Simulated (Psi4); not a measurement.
# SiCNCl2F (SMILES N#C[Si](F)(Cl)Cl) at wB97M-V/cc-pVDZ

What is the energy change on altering one bond length of SiCNCl2F at wB97M-V/cc-pVDZ? 

Program for the calculation: Psi4 1.11.

## (1) The system as given

The species is SiCNCl2F (6 atoms), meant as a singlet with charge 0. SMILES: `N#C[Si](F)(Cl)Cl`. The shape is that of a PBE0-D4/def2-TZVP optimisation.

Bond lengths: N1–C2 1.151 Å, C2–Si3 1.830 Å, Si3–F4 1.572 Å, Si3–Cl5 2.006 Å, Si3–Cl6 2.006 Å. Angles: N1–C2–Si3 179.1°, C2–Si3–F4 107.4°, C2–Si3–Cl5 109.0°, C2–Si3–Cl6 109.0°, F4–Si3–Cl5 109.6°, F4–Si3–Cl6 109.6°, Cl5–Si3–Cl6 112.0°.

## (2) A single-point energy at wB97M-V/cc-pVDZ

job.json reads:

```json
{
 "schema_name": "qcschema_input",
 "schema_version": 1,
 "molecule": {
  "schema_name": "qcschema_molecule",
  "schema_version": 2,
  "symbols": ["N", "C", "Si", "F", "Cl", "Cl"],
  "geometry": [3.31193401, -2.57191726, 2.10553285, 1.74440619, -1.44242795, 1.10719054, -0.72168641, 0.3974094, -0.4712977, -2.78073199, -1.51537138, -1.43392418, 0.79916518, 2.22439662, -3.4251286, -2.2735295, 2.78677912, 2.03013278],
  "molecular_charge": 0,
  "molecular_multiplicity": 1,
  "fix_symmetry": "c1",
  "fix_com": true,
  "fix_orientation": true
 },
 "driver": "energy",
 "model": {
  "method": "wb97m-v",
  "basis": "cc-pVDZ"
 },
 "keywords": {
  "reference": "rks",
  "puream": true,
  "e_convergence": 1e-09,
  "d_convergence": 1e-08,
  "scf_type": "pk",
  "dft_radial_points": 99,
  "dft_spherical_points": 590
 }
}
```

The run is started by

```
$ psi4 --qcschema job.json -n 1 --memory 2200MB
```

stdout:

```text
[...]
  Running in c1 symmetry.
[...]
  Nuclear repulsion =  414.637220101123148
[...]
  Multiplicity = 1
[...]
  Nalpha       = 35
  Nbeta        = 35
[...]
    Number of basis functions: 96
[...]
   @RKS iter   1: -1402.54400283804921   -5.16895e-01   5.17005e-03 DIIS/ADIIS
[...]
   @RKS iter  12: -1402.65676979488967   -5.22959e-12   5.10722e-09 DIIS
[...]
    Orbital Energies [Eh]
    ---------------------
    Doubly Occupied:
       1A   -101.919107     2A   -101.919090     3A    -66.588286
       4A    -24.962811     5A    -14.561135     6A    -10.407924
       7A     -9.687406     8A     -9.687379     9A     -7.389851
      10A     -7.389832    11A     -7.383734    12A     -7.383715
      13A     -7.383643    14A     -7.383624    15A     -5.603953
      16A     -3.919298    17A     -3.918407    18A     -3.917120
      19A     -1.380078    20A     -1.062364    21A     -1.014592
      22A     -0.987365    23A     -0.747140    24A     -0.655371
      25A     -0.613587    26A     -0.612410    27A     -0.563835
      28A     -0.536274    29A     -0.504509    30A     -0.492774
      31A     -0.484407    32A     -0.479451    33A     -0.464493
      34A     -0.460543    35A     -0.452585
[...]
  @RKS Final Energy: -1402.65676979488967
   => Energetics <=
    Nuclear Repulsion Energy =            414.6372201011231482
    One-Electron Energy =               -2760.9637070748954102
    Two-Electron Energy =                1019.7329680482165486
    DFT Exchange-Correlation Energy =     -76.3502025816887055
    Empirical Dispersion Energy =           0.0000000000000000
    VV10 Nonlocal Energy =                  0.2869517123546505
    Total Energy =                      -1402.6567697948896694
[...]
 Multipole Moments:
 ------------------------------------------------------------------------------------
     Multipole            Electronic (a.u.)      Nuclear  (a.u.)        Total (a.u.)
 ------------------------------------------------------------------------------------
 L = 1.  Multiply by 2.5417464519 to convert [e a0] to [Debye]
 Dipole X            :         26.1044501          -26.5444159           -0.4399657
 Dipole Y            :        -49.8701333           50.4573882            0.5872550
 Dipole Z            :         21.5287284          -21.8365412           -0.3078128
 Magnitude           :                                                    0.7957304
[...]
```

The result, in JSON:

```text
{
 "driver": "energy",
 "model": {
  "method": "wb97m-v",
  "basis": "cc-pVDZ"
 },
 "success": true,
 "return_result": -1402.6567697948897,
 "properties": {
  "calcinfo_nbasis": 96,
  "calcinfo_nmo": 96,
  "calcinfo_nalpha": 35,
  "calcinfo_nbeta": 35,
  "calcinfo_natom": 6,
  "nuclear_repulsion_energy": 414.63722010112315,
  "return_energy": -1402.6567697948897,
  "scf_one_electron_energy": -2760.9637070748954,
  "scf_two_electron_energy": 1019.7329680482165,
  "scf_vv10_energy": 0.2869517123546505,
  "scf_xc_energy": -76.3502025816887,
  "scf_dipole_moment": [-0.4399657374615522, 0.5872549515554795, -0.3078127689643466],
  "scf_total_energy": -1402.6567697948897,
  "scf_iterations": 12
 }
}
```

It took 3 min on 1 thread of AMD EPYC 7R43 (Zen 3), shared host; peak memory 1.5 GiB.

## (3) The distorted shape at the same level

job.dat reads:

```
memory 2200 mb

molecule mol {
  0 1
  N      1.108776    -2.134420     2.364648
  C      0.279276    -1.536720     1.836348
  Si    -1.025724    -0.563120     1.001048
  F     -2.115324    -1.575320     0.491648
  Cl     0.422900     1.177100    -1.812500
  Cl    -1.846924     0.701280     2.324748
  units angstrom
  symmetry c1
}

set {
  basis cc-pVDZ
  reference rks
  puream true
  e_convergence 1e-09
  d_convergence 1e-08
  scf_type pk
  dft_radial_points 99
  dft_spherical_points 590
}

e_tot = energy('wb97m-v')
print_variables()
```

The run is started by

```
$ psi4 job.dat job.out -n 1
```

job.out:

```text
[...]
  Running in c1 symmetry.
[...]
  Nuclear repulsion =  354.778716981974128
[...]
  Multiplicity = 1
[...]
  Nalpha       = 35
  Nbeta        = 35
[...]
    Number of basis functions: 96
[...]
   @RKS iter   1: -1402.23832942567924   -7.96914e-01   6.17799e-03 ADIIS/DIIS
[...]
   @RKS iter  17: -1402.48215256784670    9.09495e-13   3.80909e-09 DIIS
[...]
    Orbital Energies [Eh]
    ---------------------
    Doubly Occupied:
       1A   -101.967866     2A   -101.844898     3A    -66.648477
       4A    -25.011839     5A    -14.601681     6A    -10.449786
       7A     -9.735295     8A     -9.603893     9A     -7.438200
      10A     -7.431646    11A     -7.431156    12A     -7.309346
      13A     -7.299848    14A     -7.299842    15A     -5.660330
      16A     -3.975627    17A     -3.975164    18A     -3.973147
      19A     -1.425117    20A     -1.099840    21A     -1.044553
      22A     -0.858588    23A     -0.789104    24A     -0.693633
      25A     -0.652478    26A     -0.641957    27A     -0.593373
      28A     -0.535199    29A     -0.531568    30A     -0.521958
      31A     -0.508261    32A     -0.499919    33A     -0.369848
      34A     -0.369639    35A     -0.369538
[...]
  @RKS Final Energy: -1402.48215256784670
   => Energetics <=
    Nuclear Repulsion Energy =            354.7787169819741280
    One-Electron Energy =               -2640.4977998747863239
    Two-Electron Energy =                 959.1481903840142422
    DFT Exchange-Correlation Energy =     -76.2015212700245286
    Empirical Dispersion Energy =           0.0000000000000000
    VV10 Nonlocal Energy =                  0.2902612109760507
    Total Energy =                      -1402.4821525678466969
[...]
 Multipole Moments:
 ------------------------------------------------------------------------------------
     Multipole            Electronic (a.u.)      Nuclear  (a.u.)        Total (a.u.)
 ------------------------------------------------------------------------------------
 L = 1.  Multiply by 2.5417464519 to convert [e a0] to [Debye]
 Dipole X            :         -2.5798612            1.3493778           -1.2304834
 Dipole Y            :          0.3431547           -0.7856529           -0.4424982
 Dipole Z            :          0.3651985            1.2108191            1.5760176
 Magnitude           :                                                    2.0478587
[...]
```

Wall time 3.2 min (1 thread of AMD EPYC 7R43 (Zen 3), shared host); peak memory 1.4 GiB.

## (4) Results

At wB97M-V/cc-pVDZ:

| quantity | value |
| --- | --- |
| first shape: total energy | -1402.65677 Eh |
| first shape: dipole moment | 2.02 D |
| first shape: HOMO energy | -12.32 eV |
| first shape: LUMO energy | 0.97 eV |
| first shape: HOMO–LUMO gap | 13.29 eV |
| distorted shape: total energy | -1402.48215 Eh |
| distorted shape: dipole moment | 5.21 D |
| distorted shape: HOMO energy | -10.06 eV |
| distorted shape: LUMO energy | -4.01 eV |
| distorted shape: HOMO–LUMO gap | 6.05 eV |
| energy change with the Si3–Cl5 bond stretched from 2.006 to 3.611 Å | 4.752 eV |

With the Si3–Cl5 bond stretched from 2.006 to 3.611 Å the energy rises by 4.75 eV (110 kcal/mol). The first shape isn't relaxed at this level, so the change isn't measured from a minimum. A restricted reference can't describe the breaking bond well at this length.
